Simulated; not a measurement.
# Hf2N: the cost of one run

Program: an electronic-structure code. Level of theory: DFT PBEsol, scalar-relativistic, plane waves, PAW. These are calculated values, not measurements.

1 further run of the same task is left out (set aside as unsound or not needed). Runs told in other sessions of the task aren't counted.

### Step 1. Starting point

The structure is tetragonal, space group P4_2/mnm (No. 136). Conventional cell: a = 5.296 Å, b = 5.296 Å, c = 3.227 Å, α = 90.00°, β = 90.00°, γ = 90.00°. Hf (site symmetry m2m) has 3 N at 2.21 to 2.22 Å in its first shell of neighbours. N (site symmetry mmm) has 6 Hf at 2.21 to 2.22 Å in its first shell of neighbours.

Coordinates:

```
Hf N
1.0
     5.29554    0.00000    0.00000
     0.00000    5.29554    0.00000
     0.00000    0.00000    3.22745
Hf N
4 2
Direct
  0.29546 0.29546 0.00000
  0.70454 0.70454 0.00000
  0.79546 0.20454 0.50000
  0.20454 0.79546 0.50000
  0.00000 0.00000 0.00000
  0.50000 0.50000 0.50000
```

It goes back to an entry of the Materials Project, which need not be the stable form.

It is the result of an earlier relaxation at this level (volume 15.08 Å³/atom; gap on the mesh: none (metal)).

### Step 2. Zero of energy

The reference gives a free energy of -63157.1056 eV, pressure -0.01 GPa, largest force 0.012 eV/Å and gap on the mesh none (metal). It was computed beforehand with the settings of the runs below.

### Step 3. Setting up freezing in a mode

Mode 13 of the phonon run on this cell, counted from the lowest, is frozen in: each atom moves by x times its row below, so x is the largest displacement.

```
atom      ux      uy     uz
 Hf1  -0.023  -0.020  0.000
 Hf2  -0.023  -0.020  0.000
 Hf3  -0.014  -0.007  0.000
 Hf4  -0.014  -0.007  0.000
  N5   0.221   0.000  0.000
  N6   0.724   0.690  0.000
```

### Step 4. Point x = -0.120 Å

The input, input.yaml:

```yaml
crystal:
  lattice:
    - [5.2955389246, 0.0, 0.0]
    - [0.0, 5.2955389246, 0.0]
    - [0.0, 0.0, 3.2274489833]
  atoms:
    - { symbol: Hf, position: [0.2959860594, 0.2959105363, 0.0] }
    - { symbol: Hf, position: [0.7050594556, 0.7049839325, 0.0] }
    - { symbol: Hf, position: [0.7957807953, 0.2047026657, 0.5] }
    - { symbol: Hf, position: [0.2048541915, 0.7956292695, 0.5] }
    - { symbol: "N", position: [-0.0050046697, 0.0, 0.0] }
    - { symbol: "N", position: [0.4835904183, 0.4843722153, 0.5] }
basis:
  ecutwfc: 420
kpoints:
  mp_grid: { grid: [10, 10, 14] }
hamiltonian:
  xc: pbesol
scf:
  occupations: { method: gaussian, width: 0.15 }
output:
  forces: true
  stress: true
  eigenvalues: true
```

Launch:

```sh
> dft run input.yaml --threads 2 --pin off --max-ram 5120MiB --backend cpu --events-out ev --progress --plain --runs-dir out
```

What time and memory should one allow on 2 threads of Intel Xeon Platinum 8488C (Sapphire Rapids), shared host?

About 78 s, with a peak of 1.8 GiB.
